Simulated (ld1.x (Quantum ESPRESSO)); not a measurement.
# Ac: variants of one TM potential

Aim: generate and test one potential in full, then change one design choice at a time and see what happens to hardness, ghosts and transferability.

Program: ld1.x (Quantum ESPRESSO) 7.5. Reference atom: LDA (PZ), fully relativistic, spherical and spin-unpolarised. All values are calculated.

1 further run of the same task is left out (it didn't finish).

### Step 1. Starting point

Typed settings, in words:

```
element                 : actinium (Ac, Z = 89)
type                    : norm-conserving Troullier–Martins (Kleinman–Bylander form)
frozen core             : [Xe] 4f14 5d10 6s2
valence charge          : 9
reference configuration : 5f0 6p6 6d1 7s0.5 7p0 (charge +1.5)
partial waves           : 7s (bound): rc 3.60 bohr; 6p (bound): rc 2.20 bohr; 5f (bound, empty): rc 2.10 bohr; 6d (bound): rc 2.75 bohr
local potential         : the d channel
core correction         : a·sin(br)/r model core inside 1.35 bohr
```

An earlier all-electron run gives the scale for the radii.

All-electron outer shells of the reference configuration (LDA (PZ), scalar-relativistic, ld1.x):

```tsv
shell	level (eV)	outermost node (bohr)	outermost maximum (bohr)
5d	-89.36	0.45	0.86
6s	-49.94	0.83	1.45
6p	-29.28	0.95	1.75
7s	-11.52	1.88	3.49
6d	-10.54	1.17	2.55
5f	-9.00	0.47	1.25
7p	-7.48	2.34	4.48
```

### Step 2. The first potential

The input, Ac.in:

```
 &input
   title='Ac', zed=89., rel=2, dft='PZ', iswitch=3,
   config='[Rn] 5f0 6d1 7s0.5 7p0', rel_dist='average',
   nld=7, rlderiv=3.90, eminld=-4.0, emaxld=5.0, deld=0.02
 /
 &inputp
   pseudotype=2, tm=.true., lloc=2,
   nlcc=.true., rcore=1.35,
   file_pseudopw='Ac.UPF', file_wfcaegen='ae.wfc', file_wfcncgen='nc.wfc', file_beta='beta', file_chi='chi'
 /
4
7S  1  0   0.50   0.00  3.60  3.60  0.0
6P  2  1   6.00   0.00  2.20  2.20  0.0
5F  4  3   0.00   0.00  2.10  2.10  0.0
6D  3  2   1.00   0.00  2.75  2.75  0.0
 &test
   configts(1)='5f0 6p6 6d1 7s0.5 7p0'
 /
```

Command:

```console
$ ld1.x < Ac.in > Ac.out
```

Output in Ac.out (without the banner and most projector matrices):

```text
     Program LD1 v.7.5
     --------------------------- All-electron run ----------------------------

     Ac
     dirac relativistic calculation

     atomic number is 89.00
     dft =PZ   lsd =0 sic =0 latt =0  beta=0.20 tr2=1.0E-14
     Exchange-correlation= PZ
                           (   1   1   0   0   0   0   0)
     mesh =1289 r(mesh) = 100.62127 a.u. xmin = -7.00 dx = 0.01250
     1 Ry =  13.60569312 eV, c = 137.03599908

     n l j   nl                  e(Ry)          e(Ha)          e(eV)
     Spin orbit split results
     1 0 0.5 1S 1( 2.00)     -7851.1398     -3925.5699   -106820.1991
     2 0 0.5 2S 1( 2.00)     -1448.4535      -724.2268    -19707.2139
     2 1 0.5 2P 1( 2.00)     -1395.3081      -697.6540    -18984.1337
     2 1 1.5 2P 1( 4.00)     -1156.5803      -578.2901    -15736.0762
     3 0 0.5 3S 1( 2.00)      -361.5854      -180.7927     -4919.6197
     3 1 0.5 3P 1( 2.00)      -337.4600      -168.7300     -4591.3774
     3 1 1.5 3P 1( 4.00)      -282.9557      -141.4779     -3849.8091
     4 0 0.5 4S 1( 2.00)       -90.2605       -45.1302     -1228.0560
     4 1 0.5 4P 1( 2.00)       -79.5200       -39.7600     -1081.9246
     4 1 1.5 4P 1( 4.00)       -65.5383       -32.7692      -891.6944
     3 2 1.5 3D 1( 4.00)      -244.2513      -122.1256     -3323.2081
     3 2 2.5 3D 1( 6.00)      -233.0042      -116.5021     -3170.1836
     5 0 0.5 5S 1( 2.00)       -19.9046        -9.9523      -270.8154
     5 1 0.5 5P 1( 2.00)       -15.8548        -7.9274      -215.7152
     5 1 1.5 5P 1( 4.00)       -12.6964        -6.3482      -172.7427
     4 2 1.5 4D 1( 4.00)       -48.2851       -24.1425      -656.9517
     4 2 2.5 4D 1( 6.00)       -45.6940       -22.8470      -621.6981
     6 0 0.5 6S 1( 2.00)        -3.6509        -1.8255       -49.6733
     5 2 1.5 5D 1( 4.00)        -6.8050        -3.4025       -92.5869
     5 2 2.5 5D 1( 6.00)        -6.3488        -3.1744       -86.3800
     4 3 2.5 4F 1( 6.00)       -23.0601       -11.5300      -313.7480
     4 3 3.5 4F 1( 8.00)       -22.4074       -11.2037      -304.8677
     6 1 0.5 6P 1( 2.00)        -2.5234        -1.2617       -34.3328
     6 1 1.5 6P 1( 4.00)        -2.0191        -1.0096       -27.4715
     5 3 2.5 5F 1( 0.00)        -0.6723        -0.3361        -9.1466
     5 3 3.5 5F 1( 0.00)        -0.6382        -0.3191        -8.6832
     6 2 1.5 6D 1( 0.40)        -0.7955        -0.3978       -10.8238
     6 2 2.5 6D 1( 0.60)        -0.7585        -0.3793       -10.3203
     7 0 0.5 7S 1( 0.50)        -0.8457        -0.4229       -11.5063
     7 1 0.5 7P 1( 0.00)        -0.6050        -0.3025        -8.2315
     7 1 1.5 7P 1( 0.00)        -0.5310        -0.2655        -7.2253
     Averaged results
     1 0     1S 1( 2.00)     -7851.1398     -3925.5699   -106820.1991
     2 0     2S 1( 2.00)     -1448.4535      -724.2268    -19707.2139
     2 1     2P 1( 6.00)     -1236.1562      -618.0781    -16818.7620
     3 0     3S 1( 2.00)      -361.5854      -180.7927     -4919.6197
     3 1     3P 1( 6.00)      -301.1238      -150.5619     -4096.9985
     4 0     4S 1( 2.00)       -90.2605       -45.1302     -1228.0560
     4 1     4P 1( 6.00)       -70.1989       -35.0994      -955.1045
     3 2     3D 1(10.00)      -237.5030      -118.7515     -3231.3934
     5 0     5S 1( 2.00)       -19.9046        -9.9523      -270.8154
     5 1     5P 1( 6.00)       -13.7492        -6.8746      -187.0669
     4 2     4D 1(10.00)       -46.7304       -23.3652      -635.7995
     6 0     6S 1( 2.00)        -3.6509        -1.8255       -49.6733
     5 2     5D 1(10.00)        -6.5313        -3.2656       -88.8628
     4 3     4F 1(14.00)       -22.6871       -11.3435      -308.6735
     6 1     6P 1( 6.00)        -2.1872        -1.0936       -29.7586
     5 3     5F 1( 0.00)        -0.6528        -0.3264        -8.8818
     6 2     6D 1( 1.00)        -0.7733        -0.3867       -10.5217
     7 0     7S 1( 0.50)        -0.8457        -0.4229       -11.5063
     7 1     7P 1( 0.00)        -0.5557        -0.2778        -7.5607

     final scf error:  9.9E-15 reached in  25 iterations

     Etot =  -51544.982193 Ry,  -25772.491097 Ha, -701305.209750 eV

     Ekin =   62153.387186 Ry,   31076.693593 Ha,  845639.912611 eV
     Encl = -132139.080776 Ry,  -66069.540388 Ha,-1797843.782600 eV
     Eh   =   19314.789708 Ry,    9657.394854 Ha,  262791.101503 eV
     Exc  =    -874.078311 Ry,    -437.039155 Ha,  -11892.441265 eV

     normalization and overlap integrals

     s(1S/1S) =  1.000000  <r> =   0.0143  <r2> =    0.0003  r(max) =   0.0086
     s(2S/2S) =  1.000000  <r> =   0.0594  <r2> =    0.0043  r(max) =   0.0510
     s(2P/2P) =  1.000000  <r> =   0.0483  <r2> =    0.0030  r(max) =   0.0373
     s(2P/2P) =  1.000000  <r> =   0.0582  <r2> =    0.0041  r(max) =   0.0456
     s(3S/3S) =  1.000000  <r> =   0.1547  <r2> =    0.0275  r(max) =   0.1439
     s(3P/3P) =  1.000000  <r> =   0.1456  <r2> =    0.0248  r(max) =   0.1335
     s(3P/3P) =  1.000000  <r> =   0.1633  <r2> =    0.0310  r(max) =   0.1513
     s(4S/4S) =  1.000000  <r> =   0.3377  <r2> =    0.1289  r(max) =   0.3203
     s(4P/4P) =  1.000000  <r> =   0.3366  <r2> =    0.1291  r(max) =   0.3163
     s(4P/4P) =  1.000000  <r> =   0.3727  <r2> =    0.1578  r(max) =   0.3495
     s(3D/3D) =  1.000000  <r> =   0.1411  <r2> =    0.0234  r(max) =   0.1164
     s(3D/3D) =  1.000000  <r> =   0.1464  <r2> =    0.0250  r(max) =   0.1208
     s(5S/5S) =  1.000000  <r> =   0.7143  <r2> =    0.5707  r(max) =   0.6780
     s(5P/5P) =  1.000000  <r> =   0.7473  <r2> =    0.6276  r(max) =   0.6951
     s(5P/5P) =  1.000000  <r> =   0.8282  <r2> =    0.7703  r(max) =   0.7683
     s(4D/4D) =  1.000000  <r> =   0.3712  <r2> =    0.1589  r(max) =   0.3409
     s(4D/4D) =  1.000000  <r> =   0.3822  <r2> =    0.1682  r(max) =   0.3495
     s(6S/6S) =  1.000000  <r> =   1.5985  <r2> =    2.8543  r(max) =   1.4533
     s(5D/5D) =  1.000000  <r> =   0.9450  <r2> =    1.0161  r(max) =   0.8491
     s(5D/5D) =  1.000000  <r> =   0.9749  <r2> =    1.0813  r(max) =   0.8705
     s(4F/4F) =  1.000000  <r> =   0.3762  <r2> =    0.1666  r(max) =   0.3009
     s(4F/4F) =  1.000000  <r> =   0.3817  <r2> =    0.1714  r(max) =   0.3046
     s(6P/6P) =  1.000000  <r> =   1.7997  <r2> =    3.6396  r(max) =   1.6062
     s(6P/6P) =  1.000000  <r> =   2.0325  <r2> =    4.6442  r(max) =   1.7974
     s(5F/5F) =  1.000000  <r> =   1.8412  <r2> =    4.3123  r(max) =   1.2509
     s(5F/5F) =  1.000000  <r> =   1.9046  <r2> =    4.6320  r(max) =   1.2666
     s(6D/6D) =  1.000000  <r> =   3.0050  <r2> =   10.3468  r(max) =   2.4877
     s(6D/6D) =  1.000000  <r> =   3.1176  <r2> =   11.1274  r(max) =   2.5828
     s(7S/7S) =  1.000000  <r> =   3.8449  <r2> =   16.4541  r(max) =   3.4864
     s(7P/7P) =  1.000000  <r> =   4.5624  <r2> =   23.2034  r(max) =   4.1531
     s(7P/7P) =  1.000000  <r> =   5.0312  <r2> =   28.1893  r(max) =   4.5899

     ------------------------ End of All-electron run ------------------------

     --------------------- Generating NC pseudopotential ---------------------

      Generating local pot.: lloc=2, j= 1.50, matching radius rcloc =   2.7500

      Generating local pot.: lloc=2, j= 2.50, matching radius rcloc =   2.7500

      Computing core charge for nlcc:

       r > 1.37 : true rho core
       r < 1.37 : rho core = a sin(br)/r    a=  11.19  b=   1.92

      Integrated core pseudo-charge :  11.15

     Fully relativistic calculation: |psi|^2

     Wfc 7S LC norm =  0.99995516 SC norm =  0.00004331 missing  0.00000153

     Wfc 6P LC norm =  0.99980745 SC norm =  0.00019254 missing  0.00000001

     Wfc 6P LC norm =  0.99984828 SC norm =  0.00015161 missing  0.00000010

     Wfc 5F LC norm =  0.99980686 SC norm =  0.00019313 missing  0.00000000

     Wfc 5F LC norm =  0.99981754 SC norm =  0.00018191 missing  0.00000055

      Wfc   7S  rcut= 3.620  Using Troullier-Martins method

      Wfc   6P  rcut= 2.195  Using Troullier-Martins method

      Wfc   6P  rcut= 2.195  Using Troullier-Martins method

      Wfc   5F  rcut= 2.088  Using Troullier-Martins method

      Wfc   5F  rcut= 2.088  Using Troullier-Martins method

     ------------------- End of pseudopotential generation -------------------

     [... the all-electron block is printed once more ...]


     Computing logarithmic derivative in   3.87728

       Warning: n=1, l=0 expected 0 nodes, found 1
       Setting wfc to zero for this iteration
       (This warning will only be printed once per wavefunction)

     Computing logarithmic derivative in   3.87728
     Computing the partial wave expansion
     R is outside the sphere for l=    0 j= 0.50
     R is outside the sphere for l=    1 j= 0.50
     R is outside the sphere for l=    1 j= 1.50
       no projector for channel:   2
       no projector for channel:   2
     R is outside the sphere for l=    3 j= 2.50
     R is outside the sphere for l=    3 j= 3.50

     ---------------------- Testing the pseudopotential ----------------------

     Ac
     dirac relativistic calculation

     atomic number is 89.00   valence charge is  9.00
     dft =PZ   lsd =0 sic =0 latt =0  beta=0.20 tr2=1.0E-14
     mesh =1289 r(mesh) = 100.62127 xmin = -7.00 dx = 0.01250

     n l  j  nl             e AE (Ry)       e PS (Ry)    De AE-PS (Ry)
     4 3 2.5 5F   1( 0.00)       -0.67227       -0.67225       -0.00001
     4 3 3.5 5F   1( 0.00)       -0.63820       -0.63820        0.00000
     2 1 0.5 6P   1( 2.00)       -2.52342       -2.52342        0.00000
     2 1 1.5 6P   1( 4.00)       -2.01912       -2.01913        0.00001
     3 2 1.5 6D   1( 0.40)       -0.79553       -0.77267       -0.02287  !
     3 2 2.5 6D   1( 0.60)       -0.75853       -0.77267        0.01414  !
     1 0 0.5 7S   1( 0.50)       -0.84570       -0.84570        0.00000
     3 1 0.5 7P   1( 0.00)       -0.60501       -0.60436       -0.00065
     3 1 1.5 7P   1( 0.00)       -0.53105       -0.53434        0.00329

     eps = 3.9E-15  iter = 20

     Etot =  -51544.982193 Ry,  -25772.491097 Ha, -701305.209750 eV
     Etotps =   -51.570965 Ry,     -25.785483 Ha,    -701.658725 eV

     Ekin =      10.500539 Ry,       5.250269 Ha,     142.867111 eV
     Encl =     -59.044510 Ry,     -29.522255 Ha,    -803.341489 eV
     Ehrt =      22.865895 Ry,      11.432948 Ha,     311.106354 eV
     Ecxc =     -22.313702 Ry,     -11.156851 Ha,    -303.593385 eV
     (Ecc =     -15.267957 Ry,      -7.633978 Ha,    -207.731132 eV)
     Epseu=      -3.579187 Ry,      -1.789593 Ha,     -48.697316 eV

     ---------------------- End of pseudopotential test ----------------------
```

It took 4.6 s on 1 thread, shared host. This counts the later configuration tests of the new file too.

[end of part 1 of 3]
